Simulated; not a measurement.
# Molecular dynamics of V2Cu5Te6Se2, charge -1

Input:

```yaml
crystal:
  lattice:
    - [-4.123397, -2.380645, 6.907953]
    - [4.123397, -2.380645, 6.907953]
    - [0.0, 4.761289, 6.907953]
  atoms:
    - { symbol: V, position: [0.0015564, 0.0015564, 0.0015564] }
    - { symbol: Cu, position: [0.7572467, 0.2479159, 0.2479159] }
    - { symbol: Cu, position: [0.2479159, 0.7572467, 0.2479159] }
    - { symbol: Cu, position: [0.2479159, 0.2479159, 0.7572467] }
    - { symbol: Te, position: [0.1304179, 0.1304179, 0.6185243] }
    - { symbol: Te, position: [0.1304179, 0.6185243, 0.1304179] }
    - { symbol: Te, position: [0.6185243, 0.1304179, 0.1304179] }
    - { symbol: Se, position: [0.1160055, 0.1160055, 0.1160055] }
    - { symbol: V, position: [0.5015564, 0.5015564, 0.5015564] }
    - { symbol: Cu, position: [0.7479159, 0.2572467, 0.7479159] }
    - { symbol: Cu, position: [0.7479159, 0.7479159, 0.2572467] }
    - { symbol: Te, position: [0.6304179, 0.6304179, 0.1185243] }
    - { symbol: Te, position: [0.6304179, 0.1185243, 0.6304179] }
    - { symbol: Te, position: [0.1185243, 0.6304179, 0.6304179] }
    - { symbol: Se, position: [0.6160055, 0.6160055, 0.6160055] }
total_charge: -1
basis:
  ecutwfc: 420.0
kpoints:
  mp_grid: { grid: [1, 1, 1] }
hamiltonian:
  xc: pbe
scf:
  occupations: { method: fermi_dirac, width: 0.05 }
  lower_state_search: "off"
md:
  timestep: 3
  n_steps: 140
  ensemble: nvt_nose_hoover
  temperature: 500.0
  initial_velocities: maxwell_boltzmann
  seed: 984075
  nose_hoover: { tau: 50.0, chain_length: 5 }
```

Launched with:

```bash
$ dft run input.yaml --threads 1 --pin off --max-ram 3072MiB --backend cpu --events-out ev --progress --plain --runs-dir out
```

It starts from an unrelaxed structure (largest force component 1.42 eV/Å).

Output, in part (step lines):

```
md step     0: t =     0.00 fs  T =   500.0 K  F+E_penalty+E_count = -91759.89042276 eV  E_kin = 0.904820 eV  conserved = -91758.98560277 eV  (22 SCF iters)
md step     1: t =     3.00 fs  T =   488.3 K  F+E_penalty+E_count = -91759.86919216 eV  E_kin = 0.883719 eV  conserved = -91758.98549213 eV  (14 SCF iters)
md step     2: t =     6.00 fs  T =   474.4 K  F+E_penalty+E_count = -91759.84367269 eV  E_kin = 0.858483 eV  conserved = -91758.98537625 eV  (13 SCF iters)
md step     3: t =     9.00 fs  T =   459.3 K  F+E_penalty+E_count = -91759.81568397 eV  E_kin = 0.831089 eV  conserved = -91758.98525866 eV  (13 SCF iters)
md step     4: t =    12.00 fs  T =   444.0 K  F+E_penalty+E_count = -91759.78709797 eV  E_kin = 0.803568 eV  conserved = -91758.98514247 eV  (13 SCF iters)
md step     5: t =    15.00 fs  T =   429.9 K  F+E_penalty+E_count = -91759.75977549 eV  E_kin = 0.777927 eV  conserved = -91758.98503220 eV  (5 SCF iters)
md step     6: t =    18.00 fs  T =   417.8 K  F+E_penalty+E_count = -91759.73549841 eV  E_kin = 0.756082 eV  conserved = -91758.98493256 eV  (6 SCF iters)
md step     7: t =    21.00 fs  T =   408.8 K  F+E_penalty+E_count = -91759.71588541 eV  E_kin = 0.739769 eV  conserved = -91758.98484937 eV  (5 SCF iters)
[... lines left out ...]
md step   140: t =   420.00 fs  T =   559.9 K  F+E_penalty+E_count = -91759.90188339 eV  E_kin = 1.013274 eV  conserved = -91758.98551466 eV  (16 SCF iters)
```

The steps, from the saved trajectory:

```
time (fs)  T (K)  potential energy less start (eV)  conserved less start (meV/atom)
      0.0    500                             0.000                             0.00
     12.0    444                             0.103                             0.03
     24.0    404                             0.188                             0.05
     36.0    428                             0.172                             0.04
     48.0    495                             0.105                            -0.01
     60.0    508                             0.161                            -0.01
     72.0    471                             0.329                             0.09
     84.0    544                             0.333                             0.08
     96.0    708                             0.230                            -0.01
    108.0    734                             0.349                             0.04
    120.0    645                             0.585                             0.13
    132.0    616                             0.652                             0.11
    144.0    614                             0.639                             0.04
    156.0    523                             0.773                             0.09
    168.0    417                             0.945                             0.16
    180.0    418                             0.938                             0.15
    192.0    511                             0.780                             0.12
    204.0    636                             0.561                             0.12
    216.0    753                             0.318                             0.10
    228.0    815                             0.092                             0.06
    240.0    764                            -0.017                             0.03
    252.0    634                             0.018                             0.06
    264.0    542                             0.061                             0.08
    276.0    533                             0.008                             0.06
    288.0    559                            -0.091                             0.03
    300.0    567                            -0.159                             0.04
    312.0    552                            -0.194                             0.02
    324.0    504                            -0.172                             0.02
    336.0    434                            -0.100                             0.04
    348.0    373                            -0.026                             0.04
    360.0    338                             0.027                             0.05
    372.0    331                             0.050                             0.05
    384.0    365                             0.026                             0.05
    396.0    443                            -0.039                             0.04
    408.0    530                            -0.083                             0.02
    420.0    560                            -0.011                             0.01
```

The run went to its last step. The conserved energy stayed within 0.16 meV per atom of its start (net change 0.0059 meV per atom), so the integration is sound. A run of 0.42 ps of so small a system gives no equilibrium averages. Limits of this set-up: coarse k mesh, magnetic elements without spin, charged cell in a uniform background, uncorrected.

Mean squared displacements from the first frame to the last, about the centre of mass: V 0.05 Å², Cu 0.29 Å², Te 0.62 Å², Se 0.07 Å².

Last frame:

```xyz
15
Lattice="-4.1234 -2.3806 6.9080 4.1234 -2.3806 6.9080 0.0000 4.7613 6.9080" Properties=species:S:1:pos:R:3
V 0.113 -0.069 0.068
Cu -2.414 -0.795 8.564
Cu 1.710 -1.435 8.431
Cu 0.387 2.427 8.779
Te 1.103 2.319 6.561
Te 2.017 -1.939 5.922
Te -2.342 -0.695 6.068
Se -0.182 0.097 2.382
V -0.260 -0.040 10.290
Cu -1.679 1.589 12.240
Cu -0.638 -2.407 11.924
Te -0.636 -2.360 9.226
Te -1.831 1.755 9.523
Te 2.089 0.619 9.848
Se 0.123 0.019 12.487
```

Run time: 12 min on 1 thread of Intel(R) Xeon(R) Platinum 8259CL CPU @ 2.50GHz (Skylake/Cascade Lake), with other jobs on the host, peak memory 0.76 GiB.
